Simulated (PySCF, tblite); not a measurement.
# C6H10BBrO: geometry, infrared bands and NMR shifts

Aim: predict the infrared bands and NMR shifts of C6H10BBrO (`Br[C@@H]1C[C@H]2CBC[C@@H]1O2`).

Programs: tblite 0.8.0 and PySCF 2.14.0, with density-fitted response routines of our own. Each step states its level of theory. These are calculated values for one molecule in the gas phase, unless marked as measured. Atoms are numbered from 0 throughout.

### Step 1. The molecule as given

19 atoms, charge 0, multiplicity 1; geometry from: force field or distance geometry start.

Bonds of the start (Å): Br0–C1 1.92, C1–C2 1.50, C2–C3 1.54, C3–C4 1.50, C4–B5 1.59, B5–C6 1.59, C6–C7 1.52, C7–O8 1.40, C7–C1 1.50, O8–C3 1.39, C1–H9 1.12, C2–H10 1.13, C2–H11 1.09, C3–H12 1.11, C4–H13 1.11, C4–H14 1.12, B5–H15 1.20, C6–H16 1.10, C6–H17 1.10, C7–H18 1.10.

### Step 2. Geometry optimisation with GFN2-xTB

The job: settings as JSON, then the geometry in Å.

```
{"job": {"kind": "relax", "xc": "GFN2-xTB", "basis": "xTB"}, "charge": 0, "multiplicity": 1}
Br    -1.279100    -2.089500     2.002700
C     -0.528600    -0.717300     0.896400
C     -1.397100     0.499700     0.752300
C     -0.746500     1.098600    -0.504000
C      0.686100     1.469200    -0.240000
B      1.678300     0.229200    -0.328800
C      1.145800    -1.203800    -0.770500
C     -0.356200    -1.115700    -0.541900
O     -0.764000    -0.031400    -1.319400
H      0.438400    -0.364600     1.336700
H     -2.454300     0.217500     0.467900
H     -1.384200     1.177200     1.609000
H     -1.368000     1.931700    -0.882800
H      0.804100     2.005100     0.725700
H      0.971200     2.211900    -1.032000
H      2.521900     0.204300     0.528800
H      1.506200    -2.005400    -0.105300
H      1.402100    -1.460300    -1.804100
H     -0.885700    -2.047400    -0.798100
```

Launch:

```sh
$ OMP_NUM_THREADS=1 python probes_run.py task.json out
```

One launch serves the whole session: the jobs run in the order shown.

Standard output:

```text
step      E/eV     max force
  0    -743.04302    2.350
  1    -743.29363    1.195
  2    -743.39225    0.751
  3    -743.46311    0.730
  4    -743.51717    0.517
  5    -743.54732    0.373
  6    -743.57234    0.384
  7    -743.59764    0.390
  8    -743.62322    0.376
  9    -743.64589    0.373
 10    -743.66745    0.377
 11    -743.68966    0.371
 12    -743.71107    0.385
 13    -743.72914    0.280
 14    -743.74316    0.274
 15    -743.75468    0.245
 16    -743.76529    0.264
 17    -743.77454    0.203
 18    -743.78218    0.227
 19    -743.78941    0.229
 20    -743.79718    0.250
 21    -743.80600    0.275
 22    -743.81593    0.244
 23    -743.82609    0.244
 24    -743.83581    0.254
 25    -743.84534    0.209
 26    -743.85249    0.175
 27    -743.85647    0.112
 28    -743.85945    0.150
 29    -743.86249    0.139
 30    -743.86574    0.131
 31    -743.86916    0.152
 32    -743.87252    0.159
 33    -743.87597    0.159
 34    -743.87977    0.169
 35    -743.88409    0.170
 36    -743.88847    0.158
 37    -743.89217    0.180
 38    -743.89512    0.145
 39    -743.89822    0.134
 40    -743.90108    0.118
 41    -743.90360    0.111
 42    -743.90524    0.091
 43    -743.90630    0.076
 44    -743.90708    0.076
 45    -743.90784    0.081
 46    -743.90853    0.056
 47    -743.90902    0.044
 48    -743.90931    0.035
 49    -743.90955    0.038
 50    -743.90972    0.027
 51    -743.90982    0.017
 52    -743.90988    0.018
 53    -743.90995    0.022
 54    -743.91004    0.026
 55    -743.91012    0.021
 56    -743.91017    0.020
 57    -743.91021    0.019
 58    -743.91027    0.022
 59    -743.91037    0.033
 60    -743.91052    0.036
 61    -743.91071    0.027
 62    -743.91089    0.029
 63    -743.91103    0.028
 64    -743.91117    0.027
 65    -743.91134    0.029
 66    -743.91156    0.035
 67    -743.91180    0.032
 68    -743.91201    0.033
 69    -743.91220    0.032
 70    -743.91234    0.022
 71    -743.91245    0.020
 72    -743.91251    0.014
 73    -743.91254    0.010
 74    -743.91255    0.007
```

Relaxation path: (not every step is listed)

| step | energy from step 0 (eV) | largest force (eV/Å) |
| --- | --- | --- |
| 0 | 0.0000 | 2.3501 |
| 1 | -0.2506 | 1.1955 |
| 2 | -0.3492 | 0.7509 |
| 3 | -0.4201 | 0.7298 |
| 4 | -0.4742 | 0.5170 |
| 5 | -0.5043 | 0.3730 |
| 6 | -0.5293 | 0.3836 |
| 7 | -0.5546 | 0.3903 |
| 8 | -0.5802 | 0.3757 |
| 14 | -0.7001 | 0.2737 |
| 20 | -0.7542 | 0.2500 |
| 26 | -0.8095 | 0.1755 |
| 32 | -0.8295 | 0.1591 |
| 38 | -0.8521 | 0.1447 |
| 44 | -0.8641 | 0.0757 |
| 50 | -0.8667 | 0.0271 |
| 56 | -0.8672 | 0.0196 |
| 62 | -0.8679 | 0.0293 |
| 68 | -0.8690 | 0.0332 |
| 69 | -0.8692 | 0.0320 |
| 70 | -0.8693 | 0.0216 |
| 71 | -0.8694 | 0.0198 |
| 72 | -0.8695 | 0.0144 |
| 73 | -0.8695 | 0.0103 |
| 74 | -0.8695 | 0.0071 |

Distances of close pairs at the start and the end, largest changes first:

| bond | before (Å) | after (Å) | change (Å) |
| --- | --- | --- | --- |
| Br0–C1 | 1.916 | 1.962 | +0.046 |
| C2–H10 | 1.131 | 1.090 | -0.041 |
| C1–C7 | 1.502 | 1.542 | +0.039 |
| C3–C4 | 1.503 | 1.538 | +0.035 |
| B5–H15 | 1.203 | 1.170 | -0.033 |
| C1–H9 | 1.120 | 1.089 | -0.030 |
| C1–C2 | 1.502 | 1.530 | +0.028 |
| C4–H14 | 1.123 | 1.096 | -0.027 |

The final coordinates are the input of the step that follows.

### Step 3. Vibrational analysis with GFN2-xTB

The job: settings as JSON, then the geometry in Å.

```
{"job": {"kind": "ir", "xc": "GFN2-xTB", "basis": "xTB"}, "charge": 0, "multiplicity": 1}
Br    -2.268118    -2.155937     1.384340
C     -0.790716    -0.948822     0.926843
C     -1.219867     0.519844     0.942740
C     -0.774223     1.018394    -0.445573
C      0.670084     1.545682    -0.417613
B      1.731394     0.397677    -0.232744
C      1.243824    -1.068144    -0.542222
C     -0.291132    -1.172066    -0.514386
O     -0.866811    -0.128763    -1.269315
H     -0.016237    -1.171291     1.659753
H     -2.301566     0.610170     1.042094
H     -0.748160     1.075143     1.751544
H     -1.461840     1.762602    -0.856138
H      0.751486     2.358617     0.305914
H      0.877999     1.998100    -1.393879
H      2.840434     0.626529     0.062459
H      1.681764    -1.838574     0.095285
H      1.569913    -1.304759    -1.560843
H     -0.638032    -2.115152    -0.945721
```

Standard output:

```text
mode    cm-1     km/mol
  1      40.5      1.74
  2     135.9      3.20
  3     189.4      2.43
  4     210.4      1.53
  5     292.9      1.96
  6     366.5      2.80
  7     424.0     15.53
  8     479.6      1.63
  9     499.1      1.73
 10     587.8     12.88
 11     629.4      2.05
 12     648.7      0.62
 13     756.9      1.96
 14     809.3     24.38
 15     823.7     70.23
 16     850.4      9.73
 17     883.0     32.78
 18     915.2      1.50
 19     932.7      5.77
 20     957.2      1.06
 21     959.9     76.63
 22    1012.5      7.36
 23    1047.2     16.43
 24    1058.4     17.30
 25    1086.4     22.27
 26    1122.3      0.84
 27    1137.6      0.90
 28    1158.1    153.89
 29    1167.1     12.49
 30    1207.7      7.85
 31    1221.7     14.17
 32    1231.2     18.38
 33    1248.2      7.11
 34    1252.3     34.31
 35    1275.9     43.17
 36    1296.2      5.68
 37    1310.9     30.59
 38    1320.2     16.29
 39    1438.4     17.23
 40    1441.6      7.31
 41    1469.0      8.08
 42    2645.3    148.84
 43    2934.5     10.65
 44    2939.4     25.23
 45    2952.9     29.42
 46    2955.8     31.07
 47    2978.6     15.96
 48    2983.4     22.47
 49    2984.7     32.48
 50    3003.3     27.22
 51    3015.4     18.10
```

Which atoms move in the most intense modes:

| cm⁻¹ | km/mol | atoms |
| --- | --- | --- |
| 824 | 70.2 | B5 19 %, C1 15 %, C3 11 %, H15 11 % |
| 883 | 32.8 | O8 25 %, B5 20 %, C4 12 %, C6 10 % |
| 960 | 76.6 | C7 20 %, C3 13 %, H12 11 %, O8 11 % |
| 1158 | 153.9 | B5 42 %, H15 14 % |
| 1252 | 34.3 | C4 17 %, H13 16 %, C3 15 %, H11 14 % |
| 1276 | 43.2 | H18 18 %, H10 14 %, C3 11 %, H12 10 % |
| 2645 | 148.8 | H15 92 % |
| 2985 | 32.5 | H9 46 %, H13 29 %, H16 13 % |

### Step 4. Nuclear shieldings: PBE0/pcSseg-1

Settings changed since step 3:

```diff
@@ -1,2 +1,2 @@
-{"job": {"kind": "ir", "xc": "GFN2-xTB", "basis": "xTB"}, "charge": 0, "multiplicity": 1}
+{"job": {"kind": "nmr", "xc": "PBE0", "basis": "pcSseg-1"}, "charge": 0, "multiplicity": 1}
 Br    -2.268118    -2.155937     1.384340
```

Method: GIAO PBE0/pcSseg-1 NMR shielding, non-relativistic, gas phase.

Standard output:

```text
coarse grid: 73496 points
cycle   1  E = -2907.7808487853  dE =  8.026e-02  |g| = 9.137e-01  |ddm| = 4.029e+00
cycle   2  E = -2907.7257779778  dE =  5.507e-02  |g| = 9.121e-01  |ddm| = 1.421e+00
cycle   3  E = -2907.8596212635  dE = -1.338e-01  |g| = 2.637e-01  |ddm| = 1.092e+00
cycle   4  E = -2907.8707200920  dE = -1.110e-02  |g| = 5.979e-02  |ddm| = 2.319e-01
cycle   5  E = -2907.8713608155  dE = -6.407e-04  |g| = 1.481e-02  |ddm| = 6.291e-02
cycle   6  E = -2907.8714115344  dE = -5.072e-05  |g| = 3.572e-03  |ddm| = 1.896e-02
cycle   7  E = -2907.8714142622  dE = -2.728e-06  |g| = 1.472e-03  |ddm| = 5.154e-03
final grid: 156464 points
cycle   8  E = -2907.8714446113  dE =  5.358e-07  |g| = 2.194e-03  |ddm| = 4.549e-03
cycle   9  E = -2907.8714429828  dE =  1.628e-06  |g| = 3.380e-03  |ddm| = 5.581e-03
cycle  10  E = -2907.8714457551  dE = -2.772e-06  |g| = 1.636e-04  |ddm| = 3.469e-03
cycle  11  E = -2907.8714457617  dE = -6.573e-09  |g| = 2.237e-05  |ddm| = 1.701e-04
cycle  12  E = -2907.8714457618  dE = -5.411e-11  |g| = 9.401e-06  |ddm| = 2.579e-05
converged SCF energy = -2907.8714457618

GIAO shielding tensors (ppm)
atom      isotropic    diamagn.    paramagn.     s11        s22        s33       span
  0 Br    2023.708    3121.744   -1098.036   1326.719   1776.970   2967.434   1640.715
  1 C      120.891     245.126    -124.235     93.185    122.587    146.900     53.715
  2 C      135.748     247.451    -111.702    103.488    136.719    167.038     63.550
  3 C      107.571     245.193    -137.622     65.870    101.220    155.623     89.753
  4 C      147.272     251.175    -103.903    117.781    141.123    182.911     65.131
  5 B        9.418     186.493    -177.076    -69.164    -31.586    129.003    198.167
  6 C      146.550     251.022    -104.471    116.651    138.786    184.215     67.564
  7 C       97.102     243.928    -146.826     65.332     97.962    128.013     62.681
  8 O      238.740     397.954    -159.213    180.638    232.934    302.649    122.011
  9 H       27.919      29.535      -1.616     22.225     28.353     33.178     10.953
 10 H       29.063      30.053      -0.990     22.617     30.645     33.926     11.309
 11 H       29.485      30.034      -0.549     25.265     28.443     34.746      9.481
 12 H       26.873      30.473      -3.600     23.386     25.021     32.212      8.825
 13 H       30.126      29.788       0.339     25.428     29.141     35.809     10.381
 14 H       30.165      29.200       0.965     24.943     28.485     37.066     12.124
 15 H       23.538      28.379      -4.841     18.573     25.310     26.732      8.159
 16 H       29.796      29.820      -0.024     24.934     29.494     34.961     10.027
 17 H       30.102      29.256       0.845     25.011     28.167     37.127     12.116
 18 H       26.905      30.665      -3.760     23.123     27.564     30.028      6.905
```

It took 96 s on 1 thread of Arm Neoverse N1, shared host; peak memory 1.1 GiB.

The references, computed at this level on geometries of the same kind, shield at (ppm): ¹H TMS 31.72, ¹³C TMS 186.9, ¹⁷O H2O 336.1, ¹¹B BF3·OEt2 100.1, ⁷⁹Br HBr 2622. Their shielding less the atom's gives the shift. The references are single molecules in the gas phase, so shifts against H2O, NH3, PH3, H3PO4 or CFCl3 are not on the usual liquid scales and can be off by tens of ppm.

| atoms | environment | σ (ppm) | δ (ppm) | δ scaled to CDCl3 |
| --- | --- | --- | --- | --- |
| C7 | sp3 CH bonded to O | 97.1 | 89.8 | 85.8 |
| C3 | sp3 CH bonded to O | 107.6 | 79.4 | 75.5 |
| C1 | sp3 CH bonded to Br | 120.9 | 66.0 | 47.7 |
| C2 | sp3 CH2 in a ring | 135.7 | 51.2 | 48.0 |
| C6 | sp3 CH2 bonded to B | 146.6 | 40.4 | 37.5 |
| C4 | sp3 CH2 bonded to B | 147.3 | 39.7 | 36.8 |
| H15 | hydrogen on a boron bonded to 2 C, in a 6-membered ring | 23.54 | 8.18 | – |
| H12 | hydrogen on an sp3 CH bonded to O | 26.87 | 4.84 | 4.67 |
| H18 | hydrogen on an sp3 CH bonded to O | 26.91 | 4.81 | 4.64 |
| H9 | hydrogen on an sp3 CH bonded to Br | 27.92 | 3.80 | 3.69 |
| H10 | hydrogen on an sp3 CH2 in a ring | 29.06 | 2.65 | 2.61 |
| H11 | hydrogen on an sp3 CH2 in a ring | 29.48 | 2.23 | 2.21 |
| H16 | hydrogen on an sp3 CH2 bonded to B | 29.80 | 1.92 | 1.92 |
| H17 | hydrogen on an sp3 CH2 bonded to B | 30.10 | 1.62 | 1.63 |
| H13 | hydrogen on an sp3 CH2 bonded to B | 30.13 | 1.59 | 1.60 |
| H14 | hydrogen on an sp3 CH2 bonded to B | 30.16 | 1.55 | 1.57 |
| Br0 | bromine bonded to C | 2024 | 598 | – |
| B5 | boron bonded to 2 C, H, in a 6-membered ring | 9.4 | 90.7 | – |
| O8 | ether oxygen | 238.7 | 97.3 | – |

The scaled column applies a straight-line fit of computed shieldings to shifts measured in CDCl3, with any fitted terms for Cl, Br or S neighbours (root-mean-square error 0.16 ppm for H, 1.9 ppm for C).

Charges from the same density, by scheme (e):

| atoms | Mulliken | IAO | Hirshfeld | ESP fit |
| --- | --- | --- | --- | --- |
| Br0 | -0.13 | -0.08 | -0.06 | -0.10 |
| C1 | -0.28 | -0.16 | -0.01 | -0.47 |
| C2 | -0.07 | -0.29 | -0.09 | -0.29 |
| C3 | 0.00 | 0.09 | 0.04 | 0.50 |
| C4 | -0.40 | -0.43 | -0.15 | -0.70 |
| B5 | 0.36 | 0.19 | 0.18 | 0.69 |
| C6 | -0.39 | -0.43 | -0.15 | -0.72 |
| C7 | 0.11 | 0.09 | 0.03 | 0.65 |
| O8 | -0.47 | -0.40 | -0.15 | -0.52 |

Mayer bond orders: Br0–C1 1.01, C1–C2 0.96, C2–C3 1.00, C3–C4 1.00, C4–B5 0.99, B5–C6 0.99, C6–C7 1.00, C7–O8 0.94, C7–C1 0.90, O8–C3 0.92.

Ring of atoms C1, C2, C3, C7, O8: NICS(0) -5.8, NICS(1) -2.0, NICS(1)zz -3.5 ppm (means of both faces).

Ring of atoms C3, C4, B5, C6, C7, O8: NICS(0) 0.8, NICS(1) -2.4, NICS(1)zz 0.5 ppm (means of both faces).

### Step 5. Results

| quantity | value |
| --- | --- |
| strongest single infrared mode (GFN2-xTB) | 1158 cm⁻¹, 154 km/mol |
| zero-point energy (GFN2-xTB) | 94.8 kcal/mol |
| ¹³C shifts against TMS (PBE0/pcSseg-1) | 89.8, 79.4, 66.0, 51.2, 40.4, 39.7 ppm |
| ¹H shifts against TMS (PBE0/pcSseg-1) | 8.18, 4.84, 4.81, 3.80, 2.65, 2.23, 1.92, 1.62, 1.59, 1.55 ppm |
| ⁷⁹Br shifts against HBr (PBE0/pcSseg-1) | 598 ppm |
| ¹¹B shifts against BF3·OEt2 (PBE0/pcSseg-1) | 90.7 ppm |
| ¹⁷O shifts against H2O (PBE0/pcSseg-1) | 97.3 ppm |

**Reading.** Relaxing lowered the energy by 0.870 eV in 74 steps; the close pair that moved most is Br0–C1, from 1.916 to 1.962 Å. All 51 modes are real, so the xTB geometry is a minimum. The strongest single mode, at 1158 cm⁻¹, is spread over many atoms; the largest shares are those of B5, H15. Unscaled tight-binding wavenumbers are off by several per cent, some by more. Its intensities can rank the bands wrongly. C1 stands next to heavy halogen, whose spin-orbit shielding this run leaves out, so the computed shift lies too far downfield, most of all for carbon beside Br or I. At PBE0/pcSseg-1: The widest tensor belongs to Br0: span 1641 ppm, with a paramagnetic part of -1098 ppm. Spin-orbit coupling is left out, which matters for shieldings and couplings at and beside the heavy atoms.
